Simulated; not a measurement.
**C2H6ClNSi: vertical spin-state energies**

The task is vertical spin-state energies, for C2H6ClNSi. SMILES: CC=N[SiH2]Cl.

Program: an electronic-structure code, driven from Python. Level of theory: B3LYP/def2-SVP. These are calculated values, not measurements.

**1. Starting point**

Bond lengths: C1–C2 1.491 Å, C2–N3 1.292 Å, N3–Si4 1.697 Å, Si4–Cl5 2.108 Å, C1–H6 1.138 Å, C1–H7 1.042 Å, C1–H8 1.117 Å, C2–H9 1.144 Å, Si4–H10 1.425 Å, Si4–H11 1.471 Å. Angles (14 of 16 angles, heavy atoms first): C1–C2–N3 130.3°, C2–N3–Si4 127.6°, N3–Si4–Cl5 107.4°, C1–C2–H9 114.0°, N3–C2–H9 115.7°, C2–C1–H6 106.0°, C2–C1–H7 110.9°, C2–C1–H8 111.0°, N3–Si4–H10 112.9°, N3–Si4–H11 109.0°, Cl5–Si4–H10 107.3°, Cl5–Si4–H11 104.0°, H6–C1–H7 111.0°, H6–C1–H8 106.1°.

The script reads c2h6clnsi.xyz:

```xyz
11

C    -0.59230   -1.30580    0.56220
C     0.40370   -0.31900    1.06980
N     0.90710    0.72740    0.50220
Si    0.59780    1.30640   -1.06250
Cl   -1.40080    1.97410   -1.10560
H    -1.55720   -1.09750    1.12750
H    -0.26610   -2.28170    0.72600
H    -0.82100   -1.12620   -0.51640
H     0.75710   -0.52310    2.13880
H     1.42190    2.41260   -1.41810
H     0.61530    0.17570   -2.00330
```

**2. The code**

Contents of c2h6clnsi.py:

```python
# -*- coding: utf-8 -*-
'''Vertical spin-state energies of C2H6ClNSi.'''

import dft as az

BASIS_SET = 'def2-SVP'
FUNCTIONAL = 'b3lyp'

mol = az.Crystal.molecule_from_extxyz('c2h6clnsi.xyz')

calc = mol.calculation()
calc = calc.basis(gaussian=BASIS_SET)
calc = calc.functional(FUNCTIONAL)
found = {}
for unpaired in [0, 2]:
    report = calc.spin('collinear', total=unpaired).run().report
    s = unpaired / 2
    found[unpaired] = report['free_energy_ev']
    print(f'2S+1 = {unpaired + 1}: E = {found[unpaired]:.5f} eV, <S^2> = {abs(report["mean_field"]["state"]["spin_squared"]):.3f} (pure state {s * (s + 1):.2f})')
lowest = min(found, key=found.get)
for unpaired, e in found.items():
    print(f'multiplicity {unpaired + 1}: {96.485332 * (e - found[lowest]):.1f} kJ/mol above the lowest')
```

**3. What the engine is handed**

The package turns the script's settings into the engine's input (first run):

```yaml
crystal:
  periodic: [false, false, false]
  atoms:
    - { symbol: C, position_ang: [-0.5923, -1.3058, 0.5622] }
    - { symbol: C, position_ang: [0.4037, -0.319, 1.0698] }
    - { symbol: "N", position_ang: [0.9071, 0.7274, 0.5022] }
    - { symbol: Si, position_ang: [0.5978, 1.3064, -1.0625] }
    - { symbol: Cl, position_ang: [-1.4008, 1.9741, -1.1056] }
    - { symbol: H, position_ang: [-1.5572, -1.0975, 1.1275] }
    - { symbol: H, position_ang: [-0.2661, -2.2817, 0.726] }
    - { symbol: H, position_ang: [-0.821, -1.1262, -0.5164] }
    - { symbol: H, position_ang: [0.7571, -0.5231, 2.1388] }
    - { symbol: H, position_ang: [1.4219, 2.4126, -1.4181] }
    - { symbol: H, position_ang: [0.6153, 0.1757, -2.0033] }
basis:
  gaussian:
    orbitals: def2-SVP
hamiltonian:
  xc: b3lyp
magnetization:
  spin_polarized: true
  initial_magnetization: 0.0
```

**4. Running it**

Run with:

```bash
> python c2h6clnsi.py
```

Log:

```text
2S+1 = 1: E = -24054.88617 eV, <S^2> = 0.000 (pure state 0.00)
2S+1 = 3: E = -24051.57746 eV, <S^2> = 2.005 (pure state 2.00)
multiplicity 1: 0.0 kJ/mol above the lowest
multiplicity 3: 319.2 kJ/mol above the lowest
```

It took 9.3 s on 1 thread of Intel Xeon 6975P-C (Granite Rapids), shared host; peak memory 0.38 GiB.

**5. Inputs of later runs**

The engine's inputs for the other runs:

Run 2, against run 1:

```diff
@@ -22 +22 @@
-  initial_magnetization: 0.0
+  initial_magnetization: 2.0
```

Lines on the test bed's own set-up are left out of the output.

A comment line of the script is reworded here; the code is as run.

**6. The runs side by side**

The 2 runs, in the order started:

| run | 2S+1 | energy from run 1 (eV) | <S²> | SCF cycles | CPU time (s) |
| --- | --- | --- | --- | --- | --- |
| 1 | 1 | 0.0000 | 0.00 | 18 | 3.7 |
| 2 | 3 | 3.3087 | 2.00 | 29 | 5.2 |

**7. Outcome**

| quantity | value |
| --- | --- |
| runs compared | 2 |
| lowest | run 1 (2S+1 = 1) |
| next above it by | 3.309 eV |

In words: In order: multiplicity 1 (+0.00 eV) and multiplicity 3 (+3.31 eV), all at the one geometry. Caveats:
- The geometry is a force-field or estimated start, not a minimum of this method, and the basis set is short of its limit. All parts are taken at fixed geometry, without zero-point energy.
- b3lyp holds the VWN-RPA fit, as in Gaussian; the form of ORCA and Turbomole is b3lyp5.
